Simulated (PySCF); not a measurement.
# C5H11PS: runs on many settings, part 2 of 2

PySCF 2.14.0. Atoms count from 0.

## (4) Indirect couplings: OPBE/cc-pVDZ in dichloromethane

The job: settings as JSON, then the geometry in Å.

```
{"job": {"kind": "j", "xc": "OPBE", "basis": "cc-pVDZ", "solvent": "dichloromethane"}, "charge": 0, "multiplicity": 1}
C     -1.612907     1.784169     0.059959
C     -2.308689     0.692775    -0.192117
C     -1.861341    -0.423723    -1.081623
P     -0.042354    -0.375120    -1.491292
C      0.581598    -0.976292     0.163799
S      2.315729    -1.517813     0.092930
C      3.098169     0.072001    -0.280189
H     -1.983309     2.568023     0.698017
H     -0.637953     1.937861    -0.379864
H     -3.288877     0.554612     0.249023
H     -2.402968    -0.364322    -2.033547
H     -2.110581    -1.388532    -0.625466
H     -0.036519    -1.648886    -2.075958
H      0.010776    -1.841026     0.506106
H      0.500273    -0.175874     0.903510
H      4.163691    -0.113430    -0.365545
H      2.903356     0.769115     0.530406
H      2.703147     0.452779    -1.219324
```

With the program's defaults for keys left out, this is: OPBE/cc-pVDZ indirect spin-spin coupling, non-relativistic, IEF-PCM dichloromethane.

What it wrote:

```text
coarse grid: 15504 points
cycle   1  E = -936.4577435246  dE =  4.212e-01  |g| = 4.806e-01  |ddm| = 7.795e+00
cycle   2  E = -936.4005463977  dE =  5.720e-02  |g| = 6.686e-01  |ddm| = 2.291e+00
cycle   3  E = -936.5255575747  dE = -1.250e-01  |g| = 7.733e-02  |ddm| = 1.222e+00
cycle   4  E = -936.5271894008  dE = -1.632e-03  |g| = 2.791e-02  |ddm| = 1.906e-01
cycle   5  E = -936.5273818134  dE = -1.924e-04  |g| = 1.024e-02  |ddm| = 6.081e-02
cycle   6  E = -936.5274088575  dE = -2.704e-05  |g| = 3.643e-03  |ddm| = 2.112e-02
cycle   7  E = -936.5274122438  dE = -3.386e-06  |g| = 1.067e-03  |ddm| = 6.442e-03
final grid: 138808 points
cycle   8  E = -936.5421668219  dE = -3.675e-05  |g| = 2.335e-02  |ddm| = 1.590e-01
cycle   9  E = -936.5419143743  dE =  2.524e-04  |g| = 3.807e-02  |ddm| = 1.103e-01
cycle  10  E = -936.5423132600  dE = -3.989e-04  |g| = 4.797e-03  |ddm| = 6.727e-02
cycle  11  E = -936.5423198060  dE = -6.546e-06  |g| = 9.885e-04  |ddm| = 8.590e-03
cycle  12  E = -936.5423200701  dE = -2.642e-07  |g| = 2.547e-04  |ddm| = 1.812e-03
cycle  13  E = -936.5423200868  dE = -1.667e-08  |g| = 8.960e-05  |ddm| = 5.239e-04
cycle  14  E = -936.5423200889  dE = -2.093e-09  |g| = 2.798e-05  |ddm| = 1.756e-04
cycle  15  E = -936.5423200891  dE = -2.167e-10  |g| = 6.122e-06  |ddm| = 5.794e-05
converged SCF energy = -936.5423200891

Indirect spin-spin couplings (Hz)
  i      j    bonds     total        FC       PSO       DSO        SD
  0 C    1 C    1     78.373    86.621    -8.416     0.168         -
  0 C    2 C    2     -0.862    -0.493    -0.341    -0.028         -
  0 C    3 P    3     25.770    26.052    -0.388     0.039     0.067
  0 C    4 C    4     -0.320    -0.333    -0.019     0.033         -
  0 C    7 H    1    147.337   146.509     0.152     0.675         -
  0 C    8 H    1    142.805   141.824     0.176     0.805         -
  0 C    9 H    2     -0.940     0.763    -1.185    -0.518         -
  0 C   10 H    3      6.111     6.316     0.095    -0.300         -
  0 C   11 H    3      5.552     5.781     0.194    -0.423         -
  0 C   12 H    4      1.264     1.596     0.075    -0.408         -
  0 C   14 H    5      0.236     0.047    -0.180     0.369         -
  1 C    2 C    1     51.690    52.726    -1.275     0.238         -
  1 C    3 P    2      5.174     5.329    -0.145     0.022    -0.033
  1 C    4 C    3      0.235     0.224    -0.026     0.037         -
  1 C    7 H    2     -0.990     0.797    -1.270    -0.516         -
  1 C    8 H    2     -1.714     0.095    -1.401    -0.408         -
  1 C    9 H    1    143.227   142.405    -0.062     0.883         -
  1 C   10 H    2     -6.944    -7.014     0.116    -0.046         -
  1 C   11 H    2     -4.760    -4.675    -0.039    -0.045         -
  1 C   12 H    3      5.731     5.987     0.107    -0.363         -
  2 C    3 P    1     -7.551   -12.079    -1.105     0.226     5.407
  2 C    4 C    2     -0.200    -0.166    -0.087     0.053         -
  2 C    5 S    3      0.792     0.863    -0.058    -0.014         -
  2 C    6 C    4      0.202     0.228     0.018    -0.044         -
  2 C    7 H    3      8.641     8.864     0.223    -0.446         -
  2 C    8 H    3      5.513     5.533    -0.079     0.059         -
  2 C    9 H    2      4.445     4.553     0.073    -0.181         -
  2 C   10 H    1    130.881   129.202     0.723     0.957         -
  2 C   11 H    1    136.711   135.111     0.623     0.977         -
  2 C   12 H    2     -1.875    -1.955    -0.007     0.088         -
  2 C   13 H    3      2.580     2.433    -0.110     0.258         -
  2 C   14 H    3     -0.146    -0.199    -0.027     0.079         -
  2 C   15 H    5     -0.173    -0.043     0.118    -0.248         -
  2 C   17 H    5     -0.276    -0.136     0.003    -0.142         -
  3 P    4 C    1    -23.867   -27.308    -1.920     0.257     5.105
  3 P    5 S    2      1.279     2.202    -1.156     0.004     0.229
  3 P    6 C    3     11.760    11.900    -0.265     0.040     0.085
  3 P    7 H    4      0.913     1.200     0.245    -0.412    -0.120
  3 P    8 H    4    -11.238   -11.848     0.225     0.650    -0.265
  3 P    9 H    3      7.831     8.074     0.234    -0.555     0.078
  3 P   10 H    2      0.377     0.091     0.137    -0.086     0.235
  3 P   11 H    2    -12.482   -10.864    -0.966    -0.137    -0.516
  3 P   12 H    1    126.217   124.110     2.045     0.763    -0.700
  3 P   13 H    2    -11.538   -10.037    -1.001    -0.098    -0.402
  3 P   14 H    2      8.966     8.681     0.082    -0.015     0.219
  3 P   16 H    4      0.340     0.381     0.038    -0.032    -0.047
  3 P   17 H    4     -6.095    -6.485     0.026     0.596    -0.232
  4 C    5 S    1     -9.234   -10.043     0.763     0.046         -
  4 C    6 C    2     -0.639    -0.619    -0.044     0.024         -
  4 C    8 H    5      0.329     0.199    -0.129     0.260         -
  4 C    9 H    4     -0.374    -0.389     0.127    -0.113         -
  4 C   10 H    3      6.531     6.664     0.202    -0.335         -
  4 C   11 H    3      2.424     2.206    -0.055     0.273         -
  4 C   12 H    2     -3.086    -3.161    -0.067     0.142         -
  4 C   13 H    1    137.470   136.168     0.216     1.086         -
  4 C   14 H    1    138.079   136.780     0.190     1.110         -
  4 C   15 H    3      7.126     7.339     0.210    -0.422         -
  4 C   16 H    3      1.469     1.334    -0.009     0.144         -
  4 C   17 H    3      1.812     1.678    -0.015     0.149         -
  5 S    6 C    1     -9.514   -10.533     0.985     0.034         -
  5 S   11 H    4     -0.161    -0.109    -0.021    -0.031         -
  5 S   12 H    3      0.044     0.057    -0.037     0.024         -
  5 S   13 H    2      3.828     3.375     0.464    -0.011         -
  5 S   14 H    2     -1.177    -1.333     0.175    -0.019         -
  5 S   15 H    2      3.671     3.201     0.512    -0.042         -
  5 S   16 H    2     -1.209    -1.334     0.172    -0.047         -
  5 S   17 H    2     -1.196    -1.347     0.189    -0.038         -
  6 C   10 H    5     -0.197    -0.088     0.101    -0.210         -
  6 C   12 H    4     -0.246    -0.151     0.054    -0.149         -
  6 C   13 H    3      5.623     5.859     0.213    -0.448         -
  6 C   14 H    3      1.783     1.620     0.007     0.156         -
  6 C   15 H    1    128.253   127.033     0.487     0.732         -
  6 C   16 H    1    130.345   129.139     0.435     0.771         -
  6 C   17 H    1    131.290   130.080     0.406     0.805         -
  7 H    8 H    2     -2.977    -2.383     2.589    -3.183         -
  7 H    9 H    3      6.380     6.797     0.260    -0.678         -
  7 H   10 H    4     -3.645    -3.148     1.064    -1.561         -
  7 H   11 H    4     -1.827    -1.323     1.113    -1.617         -
  7 H   12 H    5     -0.883    -0.066     0.771    -1.587         -
  7 H   13 H    6     -0.225    -0.024     0.548    -0.749         -
  7 H   15 H    8     -0.204     0.002     0.413    -0.618         -
  8 H    9 H    3     10.911    12.367     1.686    -3.143         -
  8 H   10 H    4     -3.266    -3.051     0.559    -0.774         -
  8 H   11 H    4     -2.168    -1.672     0.992    -1.487         -
  8 H   12 H    5     -2.015    -0.629     0.364    -1.750         -
  8 H   13 H    6     -0.218    -0.045     0.371    -0.545         -
  8 H   14 H    6      0.713    -0.150    -1.197     2.060         -
  8 H   16 H    8      0.475     0.028    -0.745     1.191         -
  8 H   17 H    8      0.436     0.003    -0.841     1.274         -
  9 H   10 H    3      1.945     2.032     0.765    -0.852         -
  9 H   11 H    3      3.450     3.212     0.237     0.001         -
  9 H   12 H    4     -0.970    -0.410     0.803    -1.363         -
  9 H   15 H    7     -0.326    -0.007     0.510    -0.828         -
  9 H   16 H    7     -0.178    -0.002     0.314    -0.491         -
  9 H   17 H    7     -0.307    -0.017     0.404    -0.693         -
 10 H   11 H    2    -15.739   -15.762     1.840    -1.817         -
 10 H   12 H    3      1.109     0.894     0.044     0.170         -
 10 H   13 H    4     -0.663    -0.357     0.693    -0.999         -
 10 H   14 H    4     -0.972    -0.429     0.897    -1.441         -
 10 H   15 H    6     -0.369     0.054     0.507    -0.930         -
 10 H   16 H    6     -0.393    -0.014     0.445    -0.824         -
 10 H   17 H    6     -0.270     0.117     0.196    -0.583         -
 11 H   12 H    3      3.424     2.856    -0.305     0.872         -
 11 H   13 H    4      0.635    -0.407    -1.383     2.425         -
 11 H   15 H    6     -0.344     0.098     0.510    -0.952         -
 11 H   16 H    6     -0.303     0.007     0.364    -0.674         -
 11 H   17 H    6     -0.425     0.029     0.338    -0.791         -
 12 H   13 H    3      3.612     2.987    -0.225     0.850         -
 12 H   14 H    3      6.351     7.535     1.068    -2.253         -
 12 H   15 H    5     -0.303     0.137     0.462    -0.902         -
 12 H   16 H    5     -0.747    -0.072     0.564    -1.239         -
 13 H   14 H    2    -12.080   -12.306     1.725    -1.499         -
 13 H   15 H    4      0.458     1.346     1.027    -1.915         -
 13 H   16 H    4     -0.960    -0.438     0.749    -1.270         -
 13 H   17 H    4     -1.293    -0.615     0.859    -1.537         -
 14 H   15 H    4     -1.071    -0.575     0.822    -1.319         -
 14 H   16 H    4      1.106     0.251    -1.047     1.902         -
 14 H   17 H    4      0.282     0.118     0.068     0.096         -
 15 H   16 H    2    -11.364   -11.115     2.277    -2.525         -
 15 H   17 H    2    -11.577   -11.385     2.252    -2.444         -
 16 H   17 H    2     -8.417    -8.270     2.178    -2.325         -
```

Wall time 32 s (1 thread of Intel Xeon Platinum 8488C, shared host); peak memory 0.7 GiB.

This basis has no tight s functions, so the Fermi-contact terms are rough.

Beyond four bonds or across contacts, the largest of 1 Hz or more: H8–H12 -2.0 Hz.

A choice of the couplings up to four bonds, sorted by the number of bonds, with means over like pairs; isotopes 13C, 1H, 31P, 33S:

```
   pair  bonds  J (Hz)  Fermi contact (Hz)  dihedral (°)
  C0–H7      1   147.3               146.5             –
  C1–H9      1   143.2               142.4             –
  C0–H8      1   142.8               141.8             –
 C4–H13      1   137.8               136.5             –
 C2–H10      1   133.8               132.2             –
 C6–H15      1   130.0               128.8             –
 P3–H12      1   126.2               124.1             –
  C0–C1      1    78.4                86.6             –
  C1–C2      1    51.7                52.7             –
H10–H11      2   -15.7               -15.8             –
H13–H14      2   -12.1               -12.3             –
H15–H16      2   -10.5               -10.3             –
 P3–H10      2    -6.1                -5.4             –
 C1–H10      2    -5.9                -5.8             –
  C1–P3      2     5.2                 5.3             –
  C2–H9      2     4.4                 4.6             –
 C4–H12      2    -3.1                -3.2             –
  H7–H8      2    -3.0                -2.4             –
  C0–P3      3    25.8                26.1            15
  P3–C6      3    11.8                11.9            65
  H8–H9      3    10.9                12.4          -179
  C2–H7      3     8.6                 8.9           179
  P3–H9      3     7.8                 8.1          -166
  H7–H9      3     6.4                 6.8             0
 C0–H10      3     5.8                 6.0             –
 C1–H12      3     5.7                 6.0           170
  C2–H8      3     5.5                 5.5             0
  P3–H8      4   -11.2               -11.8             –
 H7–H10      4    -2.7                -2.2             –
 H8–H10      4    -2.7                -2.4             –
 P3–H16      4    -1.9                -2.0             –
 C0–H12      4     1.3                 1.6             –
```

Means hide unlike values in this fixed geometry: P3–H10 from -12.5 to 0.4 Hz; P3–H16 from -6.1 to 0.3 Hz. They hold only if the pairs exchange fast.

The spin-dipole term was solved for some atoms only; pairs without it lack that part.

The response was solved for the nuclei of C, H, P alone, so couplings that need other nuclei can be missing.

Quadrupole couplings from the field gradients of the same density:

```
atom  isotope  eQq/h (MHz)     η
  S5      33S         41.7  0.56
```

Shifts (PBE0/pcSseg-1, scaled to CDCl3 for protons on carbon, raw for the others) and these couplings together give the proton spectrum at 300 MHz below.

1H NMR δ 6.10 (m, 1H), 5.53 (m, 1H), 5.26 (dq, J = 6.4, 2.8 Hz, 1H), 3.14 (m, 1H), 2.62 (m, 2H), 2.59 (m, 2H), 2.22 (d, J = 1.9 Hz, 3H).

## (5) Excited states and response: PBE0/ANO-RCC-VDZP

The job, as its differences from that of step 4:

```diff
@@ -1,2 +1,2 @@
-{"job": {"kind": "j", "xc": "OPBE", "basis": "cc-pVDZ", "solvent": "dichloromethane"}, "charge": 0, "multiplicity": 1}
+{"job": {"kind": "uv", "xc": "PBE0", "basis": "ANO-RCC-VDZP", "nstates": 6, "ntriplets": 0, "tda": false, "scf": {"aux": "def2-qzvpp-jkfit"}}, "charge": 0, "multiplicity": 1}
 C     -1.612907     1.784169     0.059959
```

With the program's defaults for keys left out, this is: TDDFT PBE0/ANO-RCC-VDZP, vertical, gas phase, core orbitals frozen in the response.

What it wrote:

```text
final grid: 138808 points
cycle   1  E = -935.7299306220  dE =  5.819e-01  |g| = 3.589e-01  |ddm| = 5.711e+00
cycle   2  E = -935.7321097925  dE = -2.179e-03  |g| = 3.607e-01  |ddm| = 7.831e-01
cycle   3  E = -935.7675913416  dE = -3.548e-02  |g| = 4.320e-02  |ddm| = 4.291e-01
cycle   4  E = -935.7680393342  dE = -4.480e-04  |g| = 2.131e-02  |ddm| = 8.565e-02
cycle   5  E = -935.7681677143  dE = -1.284e-04  |g| = 5.926e-03  |ddm| = 3.077e-02
cycle   6  E = -935.7681764830  dE = -8.769e-06  |g| = 1.952e-03  |ddm| = 8.013e-03
cycle   7  E = -935.7681774888  dE = -1.006e-06  |g| = 4.382e-04  |ddm| = 2.478e-03
cycle   8  E = -935.7681775367  dE = -4.783e-08  |g| = 1.638e-04  |ddm| = 6.273e-04
cycle   9  E = -935.7681775439  dE = -7.193e-09  |g| = 3.943e-05  |ddm| = 2.104e-04
cycle  10  E = -935.7681775443  dE = -4.241e-10  |g| = 1.077e-05  |ddm| = 5.757e-05
converged SCF energy = -935.7681775443

Static polarisability (au): isotropic 96.952, principal 78.343 95.939 116.574

Singlet excitations
state   eV       nm        f      main configurations
  1   5.0607    245.0   0.00301   H->L 0.63, H->L+2 0.16, H->L+3 0.09
  2   5.3696    230.9   0.00004   H->L+1 0.38, H->L+2 0.36, H->L 0.23
  3   5.6451    219.6   0.01188   H->L+1 0.52, H->L+2 0.38
  4   5.9101    209.8   0.00226   H->L+3 0.71
  5   6.1243    202.4   0.01945   H-1->L 0.75, H-1->L+1 0.12
  6   6.2532    198.3   0.01752   H-1->L+1 0.82, H-1->L 0.13
```

Wall time 40 s (1 thread of Intel Xeon Platinum 8488C, shared host); peak memory 0.72 GiB.

This run: HOMO -6.14 eV, LUMO 0.14 eV; lowest singlet 5.06 eV.

## (6) NMR shieldings: PBE0/pcSseg-1

The job, as its differences from that of step 5:

```diff
@@ -1,2 +1,2 @@
-{"job": {"kind": "uv", "xc": "PBE0", "basis": "ANO-RCC-VDZP", "nstates": 6, "ntriplets": 0, "tda": false, "scf": {"aux": "def2-qzvpp-jkfit"}}, "charge": 0, "multiplicity": 1}
+{"job": {"kind": "nmr", "xc": "PBE0", "basis": "pcSseg-1", "pop": true, "scf": {"max_cycle": 1}, "gauge": [0, 0, 0]}, "charge": 0, "multiplicity": 1}
 C     -1.612907     1.784169     0.059959
```


What it wrote:

```text
final grid: 138808 points
cycle   1  E = -936.0523049166  dE =  5.626e-01  |g| = 3.528e-01  |ddm| = 3.797e+00
SCF not converged, last energy = -936.0523049166
```

It took 9.6 s on 1 thread of Intel Xeon Platinum 8488C, shared host; peak memory 0.77 GiB.

Why it failed: The cap of 1 cycle ended the SCF at a gradient of 3.5e-01. The remedy is to raise the cap. Numbers printed on the way are no properties of the molecule.

## (7) Side by side: electronic excitations

Excitations and ground-state properties, with basis size and wall time:

```
              run  lowest singlet (eV)  brightest (eV)      f  gap (eV)  α (Å³)  μ (D)  functions  time
   PBE0/def2-SVPD                 5.10            6.22  0.009      6.19   15.90   1.61        239  64 s
PBE0/ANO-RCC-VDZP                 5.06            6.12  0.019      6.28   14.37   1.59        161  40 s
```

## (8) Outcome

The summary covers parts 1 to 2.

| quantity | value |
| --- | --- |
| 13C shifts against TMS (PBE0/pcSseg-1) | 142.6, 122.9, 34.0, 31.2, 20.9 ppm |
| 1H shifts against TMS (PBE0/pcSseg-1, means over atoms taken as alike) | 6.36, 5.75, 5.47, 3.14, 2.67, 2.63, 2.24 ppm |
| 31P shifts against H3PO4 (PBE0/pcSseg-1) | -116.6 ppm |
| 33S shifts against CS2 (PBE0/pcSseg-1) | -57 ppm |
| lowest singlet (PBE0/def2-SVPD) | 5.10 eV (243 nm), f = 0.005 |
| brightest single state of those computed | state 6, 6.22 eV, f = 0.009 |
| lowest triplet | 4.42 eV |
| largest coupling of the table (OPBE/cc-pVDZ) | 1J(C,H) C0–H7, 147.3 Hz |
| range of the lowest singlet | 5.06 to 5.10 eV |
| property runs in this session | 5, of which 1 failed and 0 gave unsound results |

Single values in the summary come from the first sound run of each kind (PBE0/pcSseg-1; PBE0/def2-SVPD; OPBE/cc-pVDZ), which need not be the best level. The most deshielded carbon is C1 (alkene CH), at 142.6 ppm: an sp2 carbon of a C=C bond. H9 (hydrogen on an alkene CH) lies farthest downfield among hydrogen, at 6.36 ppm; olefinic region. At PBE0/pcSseg-1: Shielding is most anisotropic at S5 (span 323 ppm, paramagnetic term -495 ppm). In the run at OPBE/cc-pVDZ, the largest coupling of the table is C0–H7, 147.3 Hz, of which the Fermi-contact term gives 146.5 Hz. Couplings across rotatable bonds belong to this one conformer; where others are populated, the observed values are averages. The lowest singlet runs from 5.06 eV (PBE0/ANO-RCC-VDZP) to 5.10 eV (PBE0/def2-SVPD), while the orbital gap spans 6.19 to 6.28 eV. The lowest state need not be the same one in every run. Couplings from bases without tight functions are rough.
